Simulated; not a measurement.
# F started in the widest void in zincblende InP, 65 atoms, charge −1, part 2 of 2

PAW. The steps go on from the part before.

### Step 4. The band

The input, in.yaml:

```yaml
crystal:
  lattice:
    - [11.756020, 0.000000, 0.000000]
    - [0.000000, 11.756020, 0.000000]
    - [0.000000, 0.000000, 11.756020]
  atoms:
    - { symbol: In, position: [0.000065, 0.000462, 0.000329] }
    - { symbol: In, position: [0.000642, 0.001039, 0.502003] }
    - { symbol: In, position: [0.000829, 0.501906, 0.001384] }
    - { symbol: In, position: [0.997913, 0.500770, 0.500594] }
    - { symbol: In, position: [0.501171, 0.001233, 0.001489] }
    - { symbol: In, position: [0.500468, 0.998146, 0.500600] }
    - { symbol: In, position: [0.500440, 0.500789, 0.997962] }
    - { symbol: In, position: [0.492898, 0.493353, 0.493460] }
    - { symbol: In, position: [0.249646, 0.250137, 0.998399] }
    - { symbol: In, position: [0.255745, 0.256130, 0.494604] }
    - { symbol: In, position: [0.248766, 0.749537, 0.001360] }
    - { symbol: In, position: [0.249411, 0.752934, 0.500802] }
    - { symbol: In, position: [0.749126, 0.249150, 0.001203] }
    - { symbol: In, position: [0.752502, 0.249754, 0.500670] }
    - { symbol: In, position: [0.749989, 0.750440, 0.000108] }
    - { symbol: In, position: [0.748664, 0.748883, 0.501352] }
    - { symbol: In, position: [0.249576, 0.998448, 0.250157] }
    - { symbol: In, position: [0.248853, 0.001394, 0.749797] }
    - { symbol: In, position: [0.256394, 0.494354, 0.256656] }
    - { symbol: In, position: [0.249436, 0.500756, 0.752867] }
    - { symbol: In, position: [0.749073, 0.001342, 0.249089] }
    - { symbol: In, position: [0.749656, 0.000204, 0.750490] }
    - { symbol: In, position: [0.752281, 0.500608, 0.249669] }
    - { symbol: In, position: [0.748474, 0.501518, 0.748910] }
    - { symbol: In, position: [0.998077, 0.249789, 0.249887] }
    - { symbol: In, position: [0.001044, 0.249253, 0.749266] }
    - { symbol: In, position: [0.001125, 0.749315, 0.248996] }
    - { symbol: In, position: [0.999855, 0.749996, 0.750061] }
    - { symbol: In, position: [0.494314, 0.256404, 0.256309] }
    - { symbol: In, position: [0.500390, 0.249727, 0.752326] }
    - { symbol: In, position: [0.500546, 0.752387, 0.249647] }
    - { symbol: In, position: [0.501179, 0.748932, 0.748654] }
    - { symbol: P, position: [0.125076, 0.125237, 0.125190] }
    - { symbol: P, position: [0.127282, 0.127491, 0.622895] }
    - { symbol: P, position: [0.127552, 0.622666, 0.127740] }
    - { symbol: P, position: [0.124985, 0.625028, 0.624941] }
    - { symbol: P, position: [0.622559, 0.127684, 0.127621] }
    - { symbol: P, position: [0.624828, 0.125126, 0.624906] }
    - { symbol: P, position: [0.624861, 0.625002, 0.124989] }
    - { symbol: P, position: [0.621343, 0.621638, 0.621559] }
    - { symbol: P, position: [0.375083, 0.375383, 0.118888] }
    - { symbol: P, position: [0.374446, 0.374926, 0.631900] }
    - { symbol: P, position: [0.374719, 0.875269, 0.123673] }
    - { symbol: P, position: [0.374800, 0.875428, 0.626855] }
    - { symbol: P, position: [0.874966, 0.375027, 0.123475] }
    - { symbol: P, position: [0.874892, 0.375282, 0.626764] }
    - { symbol: P, position: [0.874862, 0.875171, 0.125123] }
    - { symbol: P, position: [0.874277, 0.874751, 0.625058] }
    - { symbol: P, position: [0.374988, 0.119132, 0.375246] }
    - { symbol: P, position: [0.374867, 0.123615, 0.875377] }
    - { symbol: P, position: [0.374685, 0.632147, 0.375160] }
    - { symbol: P, position: [0.374855, 0.626982, 0.875146] }
    - { symbol: P, position: [0.875015, 0.123400, 0.375126] }
    - { symbol: P, position: [0.874836, 0.125199, 0.875005] }
    - { symbol: P, position: [0.874890, 0.626788, 0.375002] }
    - { symbol: P, position: [0.874453, 0.624867, 0.874850] }
    - { symbol: P, position: [0.118604, 0.375137, 0.375165] }
    - { symbol: P, position: [0.123002, 0.375191, 0.875389] }
    - { symbol: P, position: [0.122949, 0.875359, 0.375177] }
    - { symbol: P, position: [0.124680, 0.874990, 0.875063] }
    - { symbol: P, position: [0.631590, 0.375049, 0.375110] }
    - { symbol: P, position: [0.626419, 0.375033, 0.875040] }
    - { symbol: P, position: [0.626475, 0.875150, 0.375013] }
    - { symbol: P, position: [0.624282, 0.874871, 0.874952] }
    - { symbol: F, position: [0.375554, 0.376076, 0.375631] }
  symmetry: { detect: false }
kpoints:
  mp_grid: { grid: [1, 1, 1], shift: [0.25, 0.25, 0.25] }
hamiltonian:
  xc: pbesol
total_charge: -1
scf:
  occupations: { method: fermi_dirac, width: 0.01 }
neb:
  images: 5
  f_tol: 0.06
  max_iterations: 90
  relax_end_points: true
  final_atoms:
    - { symbol: In, position: [0.000065, 0.000462, 0.000329] }
    - { symbol: In, position: [0.000642, 0.001039, 0.502003] }
    - { symbol: In, position: [0.000829, 0.501906, 0.001384] }
    - { symbol: In, position: [0.997913, 0.500770, 0.500594] }
    - { symbol: In, position: [0.501171, 0.001233, 0.001489] }
    - { symbol: In, position: [0.500468, 0.998146, 0.500600] }
    - { symbol: In, position: [0.500440, 0.500789, 0.997962] }
    - { symbol: In, position: [0.492898, 0.493353, 0.493460] }
    - { symbol: In, position: [0.249646, 0.250137, 0.998399] }
    - { symbol: In, position: [0.255745, 0.256130, 0.494604] }
    - { symbol: In, position: [0.248766, 0.749537, 0.001360] }
    - { symbol: In, position: [0.249411, 0.752934, 0.500802] }
    - { symbol: In, position: [0.749126, 0.249150, 0.001203] }
    - { symbol: In, position: [0.752502, 0.249754, 0.500670] }
    - { symbol: In, position: [0.749989, 0.750440, 0.000108] }
    - { symbol: In, position: [0.748664, 0.748883, 0.501352] }
    - { symbol: In, position: [0.249576, 0.998448, 0.250157] }
    - { symbol: In, position: [0.248853, 0.001394, 0.749797] }
    - { symbol: In, position: [0.256394, 0.494354, 0.256656] }
    - { symbol: In, position: [0.249436, 0.500756, 0.752867] }
    - { symbol: In, position: [0.749073, 0.001342, 0.249089] }
    - { symbol: In, position: [0.749656, 0.000204, 0.750490] }
    - { symbol: In, position: [0.752281, 0.500608, 0.249669] }
    - { symbol: In, position: [0.748474, 0.501518, 0.748910] }
    - { symbol: In, position: [0.998077, 0.249789, 0.249887] }
    - { symbol: In, position: [0.001044, 0.249253, 0.749266] }
    - { symbol: In, position: [0.001125, 0.749315, 0.248996] }
    - { symbol: In, position: [0.999855, 0.749996, 0.750061] }
    - { symbol: In, position: [0.494314, 0.256404, 0.256309] }
    - { symbol: In, position: [0.500390, 0.249727, 0.752326] }
    - { symbol: In, position: [0.500546, 0.752387, 0.249647] }
    - { symbol: In, position: [0.501179, 0.748932, 0.748654] }
    - { symbol: P, position: [0.125076, 0.125237, 0.125190] }
    - { symbol: P, position: [0.127282, 0.127491, 0.622895] }
    - { symbol: P, position: [0.127552, 0.622666, 0.127740] }
    - { symbol: P, position: [0.124985, 0.625028, 0.624941] }
    - { symbol: P, position: [0.622559, 0.127684, 0.127621] }
    - { symbol: P, position: [0.624828, 0.125126, 0.624906] }
    - { symbol: P, position: [0.624861, 0.625002, 0.124989] }
    - { symbol: P, position: [0.621343, 0.621638, 0.621559] }
    - { symbol: P, position: [0.375083, 0.375383, 0.118888] }
    - { symbol: P, position: [0.374446, 0.374926, 0.631900] }
    - { symbol: P, position: [0.374719, 0.875269, 0.123673] }
    - { symbol: P, position: [0.374800, 0.875428, 0.626855] }
    - { symbol: P, position: [0.874966, 0.375027, 0.123475] }
    - { symbol: P, position: [0.874892, 0.375282, 0.626764] }
    - { symbol: P, position: [0.874862, 0.875171, 0.125123] }
    - { symbol: P, position: [0.874277, 0.874751, 0.625058] }
    - { symbol: P, position: [0.374988, 0.119132, 0.375246] }
    - { symbol: P, position: [0.374867, 0.123615, 0.875377] }
    - { symbol: P, position: [0.374685, 0.632147, 0.375160] }
    - { symbol: P, position: [0.374855, 0.626982, 0.875146] }
    - { symbol: P, position: [0.875015, 0.123400, 0.375126] }
    - { symbol: P, position: [0.874836, 0.125199, 0.875005] }
    - { symbol: P, position: [0.874890, 0.626788, 0.375002] }
    - { symbol: P, position: [0.874453, 0.624867, 0.874850] }
    - { symbol: P, position: [0.118604, 0.375137, 0.375165] }
    - { symbol: P, position: [0.123002, 0.375191, 0.875389] }
    - { symbol: P, position: [0.122949, 0.875359, 0.375177] }
    - { symbol: P, position: [0.124680, 0.874990, 0.875063] }
    - { symbol: P, position: [0.631590, 0.375049, 0.375110] }
    - { symbol: P, position: [0.626419, 0.375033, 0.875040] }
    - { symbol: P, position: [0.626475, 0.875150, 0.375013] }
    - { symbol: P, position: [0.624282, 0.874871, 0.874952] }
    - { symbol: F, position: [0.250554, 0.251076, 0.250631] }
```

Command:

```sh
> dft run in.yaml --threads 8 --pin off --max-ram 118750MiB --runs-dir r --events-out ev --progress --plain --backend cuda --devices 0,
```

From the report of the run (the log itself wasn't saved):

| item | value |
| --- | --- |
| plane waves | 31559 |
| k points | 1 |
| bands | 357 |
| electrons | 584 |
| SCF iterations of the last step | 8 |
| free energy (eV) | -201299.6609 |
| E at zero smearing (eV) | -201299.6609 |
| Fermi energy (eV) | 7.483 |
| largest force (eV/Å) | 0.034 on atom 10 |

Wall time 49 s (1 × NVIDIA GB300 Max-Q with 8 threads of Arm Neoverse-V2, shared host); peak host memory 3 GiB.

Images of the final band:

| image | path (Å) | energy (eV) | F65: x | y | z (Å) |
| --- | --- | --- | --- | --- | --- |
| 0 | 0.00 | 0.000 | 4.415 | 4.420 | 4.418 |
| 1 | 0.44 | 0.130 | 4.221 | 4.225 | 4.225 |
| 2 | 0.88 | 0.433 | 3.984 | 3.988 | 3.987 |
| 3 | 1.32 | 0.725 | 3.735 | 3.739 | 3.739 |
| 4 | 1.76 | 0.870 | 3.483 | 3.488 | 3.487 |
| 5 | 2.19 | 0.898 | 3.235 | 3.239 | 3.238 |
| 6 | 2.78 | 0.895 | 2.952 | 2.957 | 2.956 |

At the highest image the nearest atoms to F65 are In19 at 2.54 Å, In29 at 2.54 Å, In10 at 2.54 Å, P41 at 2.61 Å, P57 at 2.61 Å.

The barrier read from these images is 0.90 eV, at the single k point (¼, ¼, ¼) in a cell of 65 atoms; the order of the top was left open.

### Step 5. Single point with HSE06

The input, in.yaml:

```yaml
crystal:
  lattice:
    - [11.756020, 0.000000, 0.000000]
    - [0.000000, 11.756020, 0.000000]
    - [0.000000, 0.000000, 11.756020]
  atoms:
    - { symbol: In, position: [0.003258, 0.003597, 0.003581] }
    - { symbol: In, position: [0.999985, 0.000322, 0.500234] }
    - { symbol: In, position: [0.999986, 0.500252, 0.000309] }
    - { symbol: In, position: [0.991383, 0.505028, 0.505014] }
    - { symbol: In, position: [0.499913, 0.000323, 0.000308] }
    - { symbol: In, position: [0.504679, 0.991734, 0.505002] }
    - { symbol: In, position: [0.504697, 0.505034, 0.991698] }
    - { symbol: In, position: [0.499614, 0.499953, 0.499935] }
    - { symbol: In, position: [0.253230, 0.253566, 0.002567] }
    - { symbol: In, position: [0.250200, 0.250547, 0.488686] }
    - { symbol: In, position: [0.249431, 0.749086, 0.001108] }
    - { symbol: In, position: [0.249185, 0.748109, 0.499039] }
    - { symbol: In, position: [0.748754, 0.249770, 0.001104] }
    - { symbol: In, position: [0.747774, 0.249522, 0.499042] }
    - { symbol: In, position: [0.752074, 0.752412, 0.000955] }
    - { symbol: In, position: [0.749990, 0.750334, 0.500512] }
    - { symbol: In, position: [0.253225, 0.002587, 0.253548] }
    - { symbol: In, position: [0.249434, 0.001111, 0.749079] }
    - { symbol: In, position: [0.250216, 0.488659, 0.250534] }
    - { symbol: In, position: [0.249186, 0.499061, 0.748099] }
    - { symbol: In, position: [0.748754, 0.001112, 0.249756] }
    - { symbol: In, position: [0.752071, 0.000972, 0.752392] }
    - { symbol: In, position: [0.747777, 0.499060, 0.249508] }
    - { symbol: In, position: [0.749997, 0.500527, 0.750316] }
    - { symbol: In, position: [0.002247, 0.253565, 0.253551] }
    - { symbol: In, position: [0.000779, 0.249770, 0.749078] }
    - { symbol: In, position: [0.000784, 0.749086, 0.249753] }
    - { symbol: In, position: [0.000634, 0.752411, 0.752394] }
    - { symbol: In, position: [0.488350, 0.250553, 0.250522] }
    - { symbol: In, position: [0.498722, 0.249523, 0.748098] }
    - { symbol: In, position: [0.498719, 0.748110, 0.249506] }
    - { symbol: In, position: [0.500190, 0.750336, 0.750311] }
    - { symbol: P, position: [0.127597, 0.127937, 0.127916] }
    - { symbol: P, position: [0.126137, 0.126470, 0.622247] }
    - { symbol: P, position: [0.126145, 0.622244, 0.126468] }
    - { symbol: P, position: [0.122766, 0.626519, 0.626504] }
    - { symbol: P, position: [0.621920, 0.126473, 0.126463] }
    - { symbol: P, position: [0.626179, 0.123103, 0.626500] }
    - { symbol: P, position: [0.626184, 0.626521, 0.123087] }
    - { symbol: P, position: [0.624698, 0.625034, 0.625020] }
    - { symbol: P, position: [0.383257, 0.383587, 0.114654] }
    - { symbol: P, position: [0.372951, 0.373290, 0.621933] }
    - { symbol: P, position: [0.374305, 0.874802, 0.125143] }
    - { symbol: P, position: [0.373249, 0.871868, 0.626447] }
    - { symbol: P, position: [0.874464, 0.374644, 0.125143] }
    - { symbol: P, position: [0.871528, 0.373585, 0.626454] }
    - { symbol: P, position: [0.876593, 0.876925, 0.125769] }
    - { symbol: P, position: [0.874878, 0.875216, 0.625649] }
    - { symbol: P, position: [0.383235, 0.114702, 0.383561] }
    - { symbol: P, position: [0.374307, 0.125155, 0.874784] }
    - { symbol: P, position: [0.372948, 0.621939, 0.373269] }
    - { symbol: P, position: [0.373251, 0.626475, 0.871849] }
    - { symbol: P, position: [0.874462, 0.125156, 0.374628] }
    - { symbol: P, position: [0.876588, 0.125783, 0.876912] }
    - { symbol: P, position: [0.871528, 0.626472, 0.373573] }
    - { symbol: P, position: [0.874879, 0.625666, 0.875200] }
    - { symbol: P, position: [0.114342, 0.383579, 0.383576] }
    - { symbol: P, position: [0.124820, 0.374645, 0.874785] }
    - { symbol: P, position: [0.124820, 0.874801, 0.374627] }
    - { symbol: P, position: [0.125446, 0.876924, 0.876916] }
    - { symbol: P, position: [0.621608, 0.373289, 0.373271] }
    - { symbol: P, position: [0.626136, 0.373586, 0.871849] }
    - { symbol: P, position: [0.626125, 0.871868, 0.373572] }
    - { symbol: P, position: [0.625327, 0.875217, 0.875199] }
    - { symbol: F, position: [0.275146, 0.275511, 0.275454] }
  symmetry: { detect: false }
kpoints:
  mp_grid: { grid: [1, 1, 1], shift: [0.25, 0.25, 0.25] }
hamiltonian:
  xc: hse06
total_charge: -1
scf:
  occupations: { method: fermi_dirac, width: 0.01 }
output:
  forces: true
  eigenvalues: true
  populations: true
  charged_corrections: { epsilon: 12.5 }
  eigenstates: { kpoints: [[0.25, 0.25, 0.25]], e_range: [-6.0, 6.0], localisation: true }
```

Command:

```sh
> dft run in.yaml --threads 8 --pin off --max-ram 118750MiB --runs-dir r --events-out ev --progress --plain --backend cuda --devices 0,
```

Only the run's report was kept, not its log:

| item | value |
| --- | --- |
| plane waves | 31559 |
| k points | 1 |
| bands | 357 |
| electrons | 584 |
| SCF iterations | 21 |
| outer exchange loops | 2 |
| free energy (eV) | -204271.7124 |
| E at zero smearing (eV) | -204271.7124 |
| Fermi energy (eV) | 7.587 |
| largest force (eV/Å) | 0.072 on atom 49 |
| monopole term (eV) | 0.139 |

Wall time 46 s (1 × NVIDIA GB300 Max-Q with 8 threads of Arm Neoverse-V2, shared host); peak host memory 5.1 GiB.

At the single k point (¼, ¼, ¼) the filled levels end at 6.314 eV and the empty ones begin at 8.853 eV, a spacing of 2.54 eV.

Frontier states and how far they spread:

| level (eV) | spin | filling | atoms sharing it | main element | its share | largest atom |
| --- | --- | --- | --- | --- | --- | --- |
| -0.31 | both | 2.00 | 31.4 | P | 0.71 | – |
| -0.31 | both | 2.00 | 31.4 | P | 0.71 | – |
| 0.00 | both | 2.00 | 47.4 | P | 0.78 | – |
| 0.00 | both | 2.00 | 47.4 | P | 0.78 | – |
| 2.54 | both | 0.00 | 57.9 | In | 0.52 | – |
| 2.57 | both | 0.00 | 57.2 | P | 0.50 | – |
| 2.94 | both | 0.00 | 61.9 | In | 0.56 | – |
| 2.94 | both | 0.00 | 61.9 | In | 0.56 | – |

### Step 6. Summary of results

This closing draws on all 2 parts.

| level | time | top filled to lowest empty (eV) |
| --- | --- | --- |
| PBEsol, relaxation | 6.7 s (GPU) | 1.67 |
| HSE06 | 44 s (GPU) | 2.57 |
| HSE06, at the band's top | 46 s (GPU) | 2.54 |

| quantity | value |
| --- | --- |
| relaxation | 4 recorded steps, 0.76 eV gained |
| largest shift | 0.17 Å (In29) |
| barrier forwards, backwards | 0.90, 0.00 eV |
| jump | F by 2.53 Å |
| band iterations | 4 |
| top less start by HSE06 | 1.04 eV |

The relaxation lowers the energy by 0.76 eV; the largest shift is 0.17 Å (In29). The PBEsol barrier is 0.90 eV forwards and 0.00 eV back, about 35 times kT at 300 K, without charge corrections. The cell's size and k points aren't converged for it. The program's check left the order of the top open. On the same two geometries HSE06 gives 1.04 eV. At the same k points, PBEsol gives a spacing 0.91 eV smaller than the 2.57 eV of HSE06. In a defect cell this spacing can involve defect levels, so it need not be the gap.
